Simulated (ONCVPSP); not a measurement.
**Pseudopotential generation for Pd: ONCV, PBE**

Task: generate the file, and judge it by its errors in other configurations, its logarithmic derivatives, its ghosts and its cutoff.

The numbers are computed with ONCVPSP 4.0.1.1 (patched build) (PBE, scalar-relativistic, spin-unpolarised reference atom).

### Step 1. The atom and the settings

The settings as typed:

| Item | Value |
| --- | --- |
| element | palladium (Pd, Z = 46) |
| type | optimised norm-conserving Vanderbilt (ONCV) |
| frozen core | [Ar] 3d10 |
| valence charge | 18 |
| reference configuration | 4s2 4p6 4d10 |
| partial waves | 4s: rc 1.60 bohr, ncon 4, nbas 7, qcut 7 1/bohr, 2 projectors, debl 1.9 Ha; 4p: rc 1.05 bohr, ncon 4, nbas 7, qcut 9.3 1/bohr, 1 projector; 4d: rc 1.35 bohr, ncon 4, nbas 8, qcut 8.4 1/bohr, 2 projectors, debl 1.7 Ha |
| local potential | polynomial inside 0.85 bohr (lpopt 5, dvloc0 0 Ha) |
| core correction | Teter function, fcfact 3, rcfact 1.7 |

An earlier all-electron run gives the scale for the radii.

All-electron outer shells of the reference configuration (PBE, scalar-relativistic, ld1.x):

| shell | level (eV) | outermost node (bohr) | outermost maximum (bohr) |
| --- | --- | --- | --- |
| 4s | -85.33 | 0.45 | 0.85 |
| 4p | -51.20 | 0.46 | 0.91 |
| 4d | -4.05 | 0.45 | 1.10 |
| 5s | -3.32 | 1.15 | 2.67 |
| 5p | -0.31 | 1.32 | 4.52 |

### Step 2. Generation

Input file Pd.dat:

```
# ATOM AND REFERENCE CONFIGURATION
# atsym  z   nc   nv     iexc    psfile
  Pd 46.00    6    3        4      upf
#
#   n    l    f
    1    0    2.00
    2    0    2.00
    2    1    6.00
    3    0    2.00
    3    1    6.00
    3    2   10.00
    4    0    2.00
    4    1    6.00
    4    2   10.00
#
# PSEUDOPOTENTIAL AND OPTIMIZATION
# lmax
    2
#
#   l,   rc,      ep,       ncon, nbas, qcut
    0    1.60    0.00    4    7    7.00
    1    1.05    0.00    4    7    9.30
    2    1.35    0.00    4    8    8.40
#
# LOCAL POTENTIAL
# lloc, lpopt,  rc(5),   dvloc0
    4    5    0.85    0.00
#
# VANDERBILT-KLEINMAN-BYLANDER PROJECTORs
# l, nproj, debl
    0    2    1.90
    1    1    3.90
    2    2    1.70
#
# MODEL CORE CHARGE
# icmod, fcfact, rcfact
    3    3.00    1.70
#
# LOG DERIVATIVE ANALYSIS
# epsh1, epsh2, depsh
   -5.00    5.00    0.04
#
# OUTPUT GRID
# rlmax, drl
    6.00    0.01
#
# TEST CONFIGURATIONS
# ncnf
    4
# nvcnf
#   n    l    f
    3
    4    0    2.00
    4    1    6.00
    4    2    9.00
#
    3
    4    0    2.00
    4    1    6.00
    4    2    8.00
#
    3
    4    0    2.00
    4    1    6.00
    4    2    7.00
#
    4
    4    0    2.00
    4    1    6.00
    4    2    9.00
    5    0    1.00
#
```

The run is started by

```
$ oncvpsp.x < Pd.dat > Pd.out
```

The output, Pd.out (without the consistency checks and plot data):

```text
ONCVPSP  (Optimized Norm-Conservinng Vanderbilt PSeudopotential)
scalar-relativistic version 4.0.1.1, modified

#   n    l    f        energy (Ha)
    1    0    2.00    -8.8809807E+02
    2    0    2.00    -1.2966141E+02
    2    1    6.00    -1.1624568E+02
    3    0    2.00    -2.3374806E+01
    3    1    6.00    -1.8965080E+01
    3    2   10.00    -1.1962057E+01
    4    0    2.00    -3.1358850E+00
    4    1    6.00    -1.8815280E+00
    4    2   10.00    -1.4875187E-01

Reference configufation results
  iterations    33
  all-electron total energy (Ha)   -5.04589139D+03

Begin loop to  construct optimized pseudo wave functions
and semi-local pseudopoentials for all angular momenta

WARNING wellstate: negative energy specified for n= 5 l=  0
WARNING scattering state with energy  0.25000000
WARNING will be used for the first projector

   Wellstate for l =  0  n =  6
     eigenvalue =   0.2500
     asymptotic potential =   0.7500
     half-point radius =  8.3129

Calculating optimized projector #   1

 for l=   0

    Fraction of norm inside rc  0.962255
    Optimizing pswf for qcut=   7.01 a_B^-1,  ecut=  24.56 Ha
    Residual kinetic energy error=  3.00D-05 Ha

    Energy error per electron        Cutoff
         Ha          eV             Ha
         0.01000     0.27211       13.29
         0.00100     0.02721       18.76
         0.00010     0.00272       22.69
         0.00001     0.00027       43.04

Calculating optimized projector #   2

 for l=   0

    Fraction of norm inside rc  0.031903
    Optimizing pswf for qcut=   7.01 a_B^-1,  ecut=  24.56 Ha
    Residual kinetic energy error=  2.38D-05 Ha

    Energy error per electron        Cutoff
         Ha          eV             Ha
         0.01000     0.27211        4.90
         0.00100     0.02721       16.03
         0.00010     0.00272       21.74
         0.00001     0.00027       33.61

Calculating optimized projector #   1

 for l=   1

    Fraction of norm inside rc  0.551474
    Optimizing pswf for qcut=   9.28 a_B^-1,  ecut=  43.09 Ha
    Residual kinetic energy error=  9.68D-04 Ha

    Energy error per electron        Cutoff
         Ha          eV             Ha
         0.01000     0.27211       32.14
         0.00100     0.02721       43.11
         0.00010     0.00272      114.63
         0.00001     0.00027      138.16

   Wellstate for l =  2  n =  5
     eigenvalue =   1.5512
     asymptotic potential =   2.0512
     half-point radius =  2.7387

Calculating optimized projector #   1

 for l=   2

    Fraction of norm inside rc  0.469922
    Optimizing pswf for qcut=   8.40 a_B^-1,  ecut=  35.27 Ha
    Residual kinetic energy error=  8.02D-05 Ha

    Energy error per electron        Cutoff
         Ha          eV             Ha
         0.01000     0.27211       22.69
         0.00100     0.02721       29.09
         0.00010     0.00272       34.84
         0.00001     0.00027      103.50

Calculating optimized projector #   2

 for l=   2

    Fraction of norm inside rc  0.161409
    Optimizing pswf for qcut=   8.40 a_B^-1,  ecut=  35.27 Ha
    Residual kinetic energy error=  1.14D-04 Ha

    Energy error per electron        Cutoff
         Ha          eV             Ha
         0.01000     0.27211       23.06
         0.00100     0.02721       29.85
         0.00010     0.00272       35.57
         0.00001     0.00027       55.46

Construct Vanderbilt / Kleinmman-Bylander projectors

B matrix Hermiticity error, ll=   0
   1   2   -2.7952E-04

  Orthonormal projector coefficients  1.8626E+01  2.5116E+00

B matrix Hermiticity error, ll=   2
   1   2    2.3607E-04

  Orthonormal projector coefficients  7.4739E+00  1.2391E+00

Model core correction analysis
  based on d2Exc/dn_idn_j

d2excae - all-electron derivatives

   -3.401487D-02   -3.017035D-02   -1.686352D-02
   -3.017053D-02   -2.805457D-02   -1.761360D-02
   -1.686375D-02   -1.761372D-02   -1.719887D-02

d2excps - pseudofunction derivatives with no core correction

   -4.946230D-02   -3.177142D-02   -1.720755D-02
   -3.177310D-02   -3.075927D-02   -1.900120D-02
   -1.720817D-02   -1.900137D-02   -1.781533D-02

rms 2nd derivative error    5.328521E-03

rmatch, rhocmatch    0.6361   21.8385

Teter function model core charge with specified parameters

d2excps - pseudofunction derivatives with core correction

   -2.814305D-02   -2.446013D-02   -1.436181D-02
   -2.446009D-02   -2.528187D-02   -1.664639D-02
   -1.436184D-02   -1.664645D-02   -1.678942D-02

rms 2nd derivative error    3.680862E-03

Pseudoatom total energy -128.704442

Diagnostic tests using Vanderbilt-Kleinman-Bylander pseudopotentials
  1 or more projectors used as specified by nproj input data

   l    rcore       rmatch      e in        delta e   norm test  slope test

   0   1.6076585   1.6564705  -3.1358850   0.0000026   1.0001877   1.0001710
   0   1.6076585   1.6564705   0.2500000   0.0000184   1.0002930   1.0002930

   1   1.0513254   1.0832460  -1.8815280  -0.0000458   0.9999968   1.0000497

   2   1.3516130   1.3926509  -0.1487519   0.0000062   1.0000959   1.0001193
   2   1.3516130   1.3926509   1.5512481   0.0000146   1.0003193   1.0003193

 Testing for bound ghosts
   n   l    E NL Schr. Eq   E Basis Diag.   E Cutoff

   1   0       -3.135882       -3.135876     73.78

   2   1       -1.881574       -1.879445    139.19

   3   2       -0.148746       -0.133016    188.24

 Testing for highly-localized positive-energy ghosts
       l    <radius>/rc     E Basis Diag.   E Cutoff

       0        0.641891        2.366724     73.78  WARNING - GHOST(+)

Test configuration 0

   n   l     f        eae           eps        diff
   1   0  2.0000 -888.09806789
   2   0  2.0000 -129.66141268
   2   1  6.0000 -116.24568379
   3   0  2.0000  -23.37480635
   3   1  6.0000  -18.96507966
   3   2 10.0000  -11.96205705
   4   0  2.0000   -3.13588497   -3.13588232    2.65D-06
   4   1  6.0000   -1.88152800   -1.88157376   -4.58D-05
   4   2 10.0000   -0.14875187   -0.14874569    6.18D-06

    Total energies and differences
      AE_ref= -5.04589139D+03  AE_tst= -5.04589139D+03  dif=  0.00D+00
      PS_ref= -1.28704442D+02  PS_tst= -1.28704442D+02  dif=  4.83D-13
      PSP excitation error= -4.83D-13

Test configuration 1

   n   l     f        eae           eps        diff
   1   0  2.0000 -888.51456186
   2   0  2.0000 -130.08003669
   2   1  6.0000 -116.66409995
   3   0  2.0000  -23.79386541
   3   1  6.0000  -19.38414227
   3   2 10.0000  -12.38120523
   4   0  2.0000   -3.55297633   -3.55257660    4.00D-04
   4   1  6.0000   -2.29556440   -2.29555013    1.43D-05
   4   2  9.0000   -0.53705891   -0.53707714   -1.82D-05

    Total energies and differences
      AE_ref= -5.04589139D+03  AE_tst= -5.04555641D+03  dif=  3.35D-01
      PS_ref= -1.28704442D+02  PS_tst= -1.28369458D+02  dif=  3.35D-01
      PSP excitation error= -1.61D-06

Test configuration 2

   n   l     f        eae           eps        diff
   1   0  2.0000 -889.03136842
   2   0  2.0000 -130.60102612
   2   1  6.0000 -117.18479811
   3   0  2.0000  -24.31259753
   3   1  6.0000  -19.90287743
   3   2 10.0000  -12.90042856
   4   0  2.0000   -4.06011143   -4.05948917    6.22D-04
   4   1  6.0000   -2.79643687   -2.79626841    1.68D-04
   4   2  8.0000   -1.00419901   -1.00421226   -1.32D-05

    Total energies and differences
      AE_ref= -5.04589139D+03  AE_tst= -5.04479134D+03  dif=  1.10D+00
      PS_ref= -1.28704442D+02  PS_tst= -1.27604322D+02  dif=  1.10D+00
      PSP excitation error= -7.22D-05

Test configuration 3

psatom: WARNING lschvkbb convergence error n,l,iter=   3   2   3
ea(ii),et,emin,emax -1.487457E-01 -1.636203E-01 -1.636203E-01 -1.636203E-01
run_config: WARNING for fully non-local PS atom, stg. 1
 WARNING no output for configuration 4

Test configuration 4

   n   l     f        eae           eps        diff
   1   0  2.0000 -888.22282800
   2   0  2.0000 -129.79238869
   2   1  6.0000 -116.37622497
   3   0  2.0000  -23.50488605
   3   1  6.0000  -19.09517456
   3   2 10.0000  -12.09258418
   4   0  2.0000   -3.26029824   -3.25905395    1.24D-03
   4   1  6.0000   -2.00167906   -2.00150760    1.71D-04
   4   2  9.0000   -0.24575659   -0.24583668   -8.01D-05
   5   0  1.0000   -0.16003638   -0.15997495    6.14D-05

    Total energies and differences
      AE_ref= -5.04589139D+03  AE_tst= -5.04583624D+03  dif=  5.52D-02
      PS_ref= -1.28704442D+02  PS_tst= -1.28649290D+02  dif=  5.52D-02
      PSP excitation error=  7.42D-07
```


The projector energies used in the s channel were -3.136, 0.250 Ha; the program set a typed value aside.

All-electron and pseudo partial waves u(r) = r·R(r), from the program's wave files:

```csv
r (bohr),4p AE,4p PS,4d AE,4d PS
0.080,0.3788,0.0118,-0.1271,0.0021
0.160,-0.1298,0.0497,-0.3476,0.0161
0.240,-0.5534,0.1183,-0.4117,0.0515
0.320,-0.5522,0.2205,-0.3137,0.1133
0.400,-0.2704,0.3531,-0.1263,0.2004
0.480,0.1089,0.5080,0.0884,0.3066
0.560,0.4684,0.6738,0.2921,0.4223
0.640,0.7540,0.8347,0.4660,0.5368
0.720,0.9517,0.9720,0.6039,0.6403
0.800,1.0669,1.0680,0.7057,0.7252
0.880,1.1137,1.1127,0.7749,0.7870
0.960,1.1091,1.1089,0.8168,0.8249
1.040,1.0684,1.0684,0.8369,0.8416
1.120,1.0049,1.0049,0.8404,0.8423
1.200,0.9283,0.9283,0.8316,0.8320
1.280,0.8458,0.8458,0.8141,0.8141
1.360,0.7626,0.7626,0.7905,0.7904
1.440,0.6818,0.6818,0.7630,0.7629
1.520,0.6056,0.6056,0.7330,0.7330
1.600,0.5350,0.5350,0.7019,0.7018
1.680,0.4707,0.4707,0.6703,0.6703
1.760,0.4125,0.4125,0.6389,0.6389
1.840,0.3606,0.3606,0.6082,0.6081
1.920,0.3144,0.3144,0.5782,0.5782
2.000,0.2735,0.2735,0.5494,0.5493
2.080,0.2376,0.2376,0.5216,0.5216
```

Densities times 4π (e/bohr³); a dash where the program caps the true core:

```csv
r (bohr),pseudo valence,true core,model core
0.080,6.462,–,64.39
0.240,8.13,–,56.03
0.400,13.05,–,42.26
0.560,19.54,52.2,27.4
0.720,22.97,8.19,15.06
0.880,20.5,1.226,6.85
1.040,14.68,0.1838,2.478
1.200,9.37,0.02814,0.6612
1.360,5.728,0.004416,0.109
1.520,3.483,0.0007189,0.005875
1.680,2.15,0.0001198,0.0005034
1.840,1.359,2.035e-05,0.001296
2.000,0.8816,3.548e-06,0.0003387
```

### Step 3. The configuration tests of the same run

1 test gave no usable energy difference (4s2 4p6 4d7).

Energies count from the reference configuration 4s2 4p6 4d10; the error is all-electron less pseudo.

```csv
valence configuration,charge,ΔE all-electron (eV),error AE − PS (meV)
4s2 4p6 4d9,+1,9.115,0.0
4s2 4p6 4d8,+2,29.934,-2.0
4s2 4p6 4d9 5s1,0,1.501,0.0
```

### Step 4. Does it scatter like the atom?

Taken from the files of the generation run. The phase is arctan(r·R′/R) of the radial function R, unwrapped, with energies in Ha. A pole is an energy at which the radial function vanishes at the test radius. The pseudo phase is shifted by a multiple of π to meet the all-electron one at the reference energy. Levels narrower than the energy grid can be missing from the poles. The last column is the largest difference on the grid between −0.5 and +0.5 Ha.

```tsv
channel	radius (bohr)	reference (Ha)	poles AE	poles PS	window around the reference with phases within 0.05 rad (Ha)	largest difference near zero (rad)
s	1.63	-3.14	-2.78	-2.78, 2.42	below 2.1	0.000
p	1.06	-1.88	3.41	2.62	below 3.2	0.008
d	1.37	-0.15	2.21	2.21	the whole range	0.000
```

Phases (rad) along the scan:

```csv
E (Ha),p AE,p PS,s AE,s PS
-4.96,0.529,0.501,1.208,1.208
-4.48,0.299,0.271,1.118,1.117
-4.00,0.008,-0.016,0.875,0.875
-3.52,-0.310,-0.326,-0.415,-0.415
-3.04,-0.600,-0.608,-1.431,-1.431
-2.56,-0.829,-0.831,-1.640,-1.640
-2.08,-0.999,-0.999,-1.739,-1.739
-1.60,-1.123,-1.123,-1.814,-1.814
-1.12,-1.217,-1.218,-1.889,-1.889
-0.64,-1.289,-1.292,-1.981,-1.981
-0.16,-1.346,-1.351,-2.113,-2.113
0.32,-1.392,-1.400,-2.330,-2.330
0.80,-1.431,-1.442,-2.726,-2.728
1.28,-1.464,-1.479,-3.343,-3.351
1.76,-1.492,-1.513,-3.877,-3.898
2.24,-1.518,-1.546,-4.178,-4.250
2.72,-1.541,-1.577,-4.345,-7.425
3.20,-1.562,-1.610,-4.447,-7.566
3.68,-1.582,-1.646,-4.516,-7.643
4.16,-1.601,-1.689,-4.566,-7.696
4.64,-1.619,-1.745,-4.604,-7.736
```

### Step 5. Convergence and ghost test

From the same output: the cutoffs (Ha) at which the residual kinetic energy of the hardest occupied pseudo-wave falls to 1 and 0.1 mHa per electron are 43 Ha and 115 Ha.

The program's own ghost test: no bound ghost flagged; GHOST(+) flagged for s at 64.4 eV.

Cutoff (Ha) at which the first wave of each channel reaches a given error (Ha per electron):

```csv
error,s,p,d
1.0e-02,13.3,32.1,22.7
3.2e-03,16.4,37.7,26.1
1.0e-03,18.8,43.1,29.1
3.2e-04,20.8,69.5,31.9
1.0e-04,22.7,114.6,34.8
3.2e-05,24.5,128.0,48.7
1.0e-05,43.0,138.2,103.5
```

### Step 6. What came out

| quantity | value |
| --- | --- |
| cutoffs for 1 and 0.1 mHa per electron, occupied waves | 43 Ha and 115 Ha |
| bound ghosts | none found |
| GHOST(+) flags | s at 64 eV |
| largest test error (AE − PS) | -2.0 meV, for 4s2 4p6 4d8 (1 test unsolved) |
| largest phase difference near zero energy, channels read | 0.008 rad |
| rms error of d²Exc/dn², without and with the model core | 5.33 and 3.68 mHa |
| projector energies reset by the program | s: -3.136, 0.250 Ha |

What this shows: The worst unpolarised test, 4s2 4p6 4d8, is off by 2.0 meV on 29.9 eV; by total energies transferability rates as very good where solved. Of the tests 1 gave no usable energy difference, which is a warning in itself. It counts as hard, with 43 Ha needed at the looser tolerance. The tighter tolerance needs 115 Ha, and converged work needs a cutoff nearer that. At the looser tolerance the 4p wave is the slowest; 4d needs 29 Ha. It is free of bound ghosts as far as tested. Near zero energy the phases of the channels with partial waves agree within 0.008 rad. The program also flags highly localised states, GHOST(+) (s).

A run of the ONCVPSP calculation behind this took 3.7 s (wall time) on one thread of Arm Neoverse V1. The machine was shared, so the time is rough.
